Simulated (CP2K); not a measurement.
# C4H12Ge (SMILES CC(C)C[GeH3]) at GFN1-xTB

What is the vertical ionisation energy of C4H12Ge at GFN1-xTB? 

The calculation is run with CP2K 2026.2.

7 further runs of the same task are left out: 4 that didn't finish, 3 set aside as unsound or not needed.

**1. The molecule**

C4H12Ge: 17 atoms, total charge 0, spin state singlet. SMILES: `CC(C)C[GeH3]`. The coordinates come from a PBE0-D4/def2-TZVP relaxation. This is one conformer, not always the lowest.

Bond lengths: C1–C2 1.522 Å, C2–C3 1.523 Å, C2–C4 1.528 Å, C4–Ge5 1.962 Å, C1–H6 1.093 Å, C1–H7 1.093 Å, C1–H8 1.095 Å, C2–H9 1.098 Å, C3–H10 1.095 Å, C3–H11 1.093 Å, C3–H12 1.093 Å, C4–H13 1.094 Å, C4–H14 1.096 Å, Ge5–H15 1.540 Å, Ge5–H16 1.540 Å, Ge5–H17 1.542 Å. Some angles: C1–C2–C3 110.6°, C1–C2–C4 112.0°, C3–C2–C4 110.5°, C2–C4–Ge5 115.3°, C1–C2–H9 107.9°, C3–C2–H9 107.8°, C4–C2–H9 108.0°, C2–C1–H6 112.1°, C2–C1–H7 111.0°, C2–C1–H8 110.6°.

**2. A single-point energy at GFN1-xTB**

Input file qs.inp:

```
&FORCE_EVAL
   METHOD QS
   &DFT
      &QS
         METHOD XTB
         EPS_DEFAULT 1.0E-10
         &XTB
            GFN_TYPE 1
            CHECK_ATOMIC_CHARGES F
         &END XTB
      &END QS
      ! no periodic images
      &POISSON
         PERIODIC NONE
         POISSON_SOLVER ANALYTIC
      &END POISSON
      ! SCF settings
      &SCF
         SCF_GUESS ATOMIC
         EPS_SCF 1.0E-07
         MAX_SCF 40
         &OT
            MINIMIZER CG
            PRECONDITIONER FULL_SINGLE_INVERSE
         &END OT
         &OUTER_SCF
            EPS_SCF 1.0E-07
            MAX_SCF 10
         &END OUTER_SCF
      &END SCF
      ! extra output
      &PRINT
         &MOMENTS
            PERIODIC F
            REFERENCE COM
            MAX_MOMENT 1
         &END MOMENTS
         &MO_CUBES
            NLUMO 3
            NHOMO -1
            WRITE_CUBE F
         &END MO_CUBES
         &HIRSHFELD OFF
         &END HIRSHFELD
      &END PRINT
   &END DFT
   ! structure
   &SUBSYS
      ! vacuum box
      &CELL
         ABC 11.9 13 13.6
         PERIODIC NONE
      &END CELL
      &COORD
         UNIT bohr
         C     -2.0131252     0.0321820     2.1777204
         C      0.6434140    -0.2311513     1.1078708
         C      1.9377252    -2.5683835     2.1785708
         C      0.6424124    -0.3112379    -1.7776087
         Ge    -0.6762196     2.7252685    -3.4490714
         H     -2.9341400     1.7712403     1.5505770
         H     -1.9826251     0.0504368     4.2423218
         H     -3.1997599    -1.5536572     1.5794898
         H      1.7379433     1.4284062     1.7018307
         H      0.9060481    -4.2801163     1.6444964
         H      3.8685528    -2.7508554     1.4686007
         H      2.0205519    -2.5017895     4.2420005
         H      2.5687614    -0.5870245    -2.4779979
         H     -0.4598649    -1.9340213    -2.4412049
         H      0.0772709     2.7159711    -6.2598879
         H     -3.5770437     2.8891456    -3.2932446
         H      0.4401172     5.1055865    -2.1944823
      &END COORD
      &TOPOLOGY
         &CENTER_COORDINATES
         &END CENTER_COORDINATES
      &END TOPOLOGY
   &END SUBSYS
&END FORCE_EVAL

&GLOBAL
   PROJECT_NAME qs
   RUN_TYPE ENERGY
   PRINT_LEVEL MEDIUM
&END GLOBAL
```

Run with:

```
$ OMP_NUM_THREADS=1 cp2k.psmp qs.inp > qs.out
```

Standard output:

```text
CP2K| version string:                                       CP2K version 2026.2
[...]
 GLOBAL| Method name                                                        CP2K
[...]
 GLOBAL| Run type                                                         ENERGY
[...]
                             - Atoms:                                         17
[...]
                             - Spherical basis functions:                     49
[...]
 Number of electrons:                                                         32
[...]
     1 OT CG       0.80E-01    0.0     0.11635335       -16.4313345741 -1.64E+01
[...]
    21 OT CG       0.10E+00    0.0     0.00000008       -16.5945390170 -8.67E-13
  *** SCF run converged in    21 steps ***
[...]
 TB_DIPOLE| Moment [Debye]          0.16725931      -0.76641829       0.80470023
 TB_DIPOLE| Derivative [a.u.]       0.00000000       0.00000000       0.00000000
[...]
 ENERGY| Total FORCE_EVAL ( QS ) energy [hartree]            -16.594539016951025
[...]
```

Wall time 1.6 s (1 thread of Intel Xeon at 2.70GHz, shared host); peak memory 0.2 GiB.

**3. The doublet cation at the same level**

Input file job.inp:

```
&GLOBAL
   PROJECT job
   RUN_TYPE ENERGY
   PRINT_LEVEL MEDIUM
&END GLOBAL

&FORCE_EVAL
   METHOD Quickstep
   &DFT
      CHARGE 1
      MULTIPLICITY 2
      SPIN_POLARIZED T
      &QS
         METHOD XTB
         EPS_DEFAULT 1.0E-10
         &XTB
            GFN_TYPE 1
            CHECK_ATOMIC_CHARGES F
         &END XTB
      &END QS
      &POISSON
         PERIODIC NONE
         POISSON_SOLVER ANALYTIC
      &END POISSON
      &SCF
         SCF_GUESS ATOMIC
         EPS_SCF 1.0E-07
         MAX_SCF 40
         &OT ON
            MINIMIZER CG
            PRECONDITIONER FULL_SINGLE_INVERSE
         &END OT
         &OUTER_SCF
            EPS_SCF 1.0E-07
            MAX_SCF 10
         &END OUTER_SCF
      &END SCF
      &PRINT
         &MOMENTS
            PERIODIC F
            REFERENCE COM
            MAX_MOMENT 1
         &END MOMENTS
         &MO_CUBES
            NLUMO 3
            NHOMO -1
            WRITE_CUBE F
         &END MO_CUBES
         &HIRSHFELD OFF
         &END HIRSHFELD
      &END PRINT
   &END DFT
   &SUBSYS
      &CELL
         ABC [angstrom] 11.9 13 13.6
         PERIODIC NONE
      &END CELL
      &COORD
         UNIT bohr
         C     -2.0131252     0.0321820     2.1777204
         C      0.6434140    -0.2311513     1.1078708
         C      1.9377252    -2.5683835     2.1785708
         C      0.6424124    -0.3112379    -1.7776087
         Ge    -0.6762196     2.7252685    -3.4490714
         H     -2.9341400     1.7712403     1.5505770
         H     -1.9826251     0.0504368     4.2423218
         H     -3.1997599    -1.5536572     1.5794898
         H      1.7379433     1.4284062     1.7018307
         H      0.9060481    -4.2801163     1.6444964
         H      3.8685528    -2.7508554     1.4686007
         H      2.0205519    -2.5017895     4.2420005
         H      2.5687614    -0.5870245    -2.4779979
         H     -0.4598649    -1.9340213    -2.4412049
         H      0.0772709     2.7159711    -6.2598879
         H     -3.5770437     2.8891456    -3.2932446
         H      0.4401172     5.1055865    -2.1944823
      &END COORD
      &TOPOLOGY
         &CENTER_COORDINATES
         &END CENTER_COORDINATES
      &END TOPOLOGY
   &END SUBSYS
&END FORCE_EVAL
```

Run with:

```
$ OMP_NUM_THREADS=1 cp2k.psmp job.inp > job.out
```

Standard output:

```text
CP2K| version string:                                       CP2K version 2026.2
[...]
 GLOBAL| Method name                                                        CP2K
[...]
 GLOBAL| Run type                                                         ENERGY
[...]
                             - Atoms:                                         17
[...]
                             - Spherical basis functions:                     49
[...]
 Number of electrons:                                                         16
[...]
     1 OT CG       0.80E-01    0.0     0.06988215       -15.8116139677 -1.58E+01
[...]
     8 OT CG       0.37E+00    0.0     0.00000009       -16.0528854599 -9.43E-12
  *** SCF run converged in     8 steps ***
[...]
 TB_DIPOLE| Moment [Debye]          0.82863047      -2.02247280       1.60211427
 TB_DIPOLE| Derivative [a.u.]       0.00000000       0.00000000       0.00000000
[...]
 ENERGY| Total FORCE_EVAL ( QS ) energy [hartree]            -16.052885459900828
[...]
```

It took 2.6 s on 1 thread of Intel Xeon at 2.70GHz, shared host; peak memory 0.2 GiB.

**4. What came out**

Level: GFN1-xTB.

| quantity | value |
| --- | --- |
| singlet C4H12Ge: total energy | -16.59454 Eh |
| singlet C4H12Ge: dipole moment (from atomic charges alone) | 1.12 D |
| singlet C4H12Ge: HOMO energy | -12.12 eV |
| singlet C4H12Ge: dispersion energy | -16.60 kJ/mol |
| doublet cation: total energy | -16.05289 Eh |
| doublet cation: HOMO energy (highest over α and β) | -17.38 eV |
| doublet cation: dispersion energy | -16.60 kJ/mol |
| vertical ionisation energy (to the doublet cation) | 14.739 eV |

The vertical ionisation energy comes to 14.74 eV (340 kcal/mol). xTB total energies overstate such differences by several eV unless an empirical shift is taken off; none is applied here. The dipole (singlet C4H12Ge) comes from point charges on the atoms alone, without atomic dipoles, so it is partial.
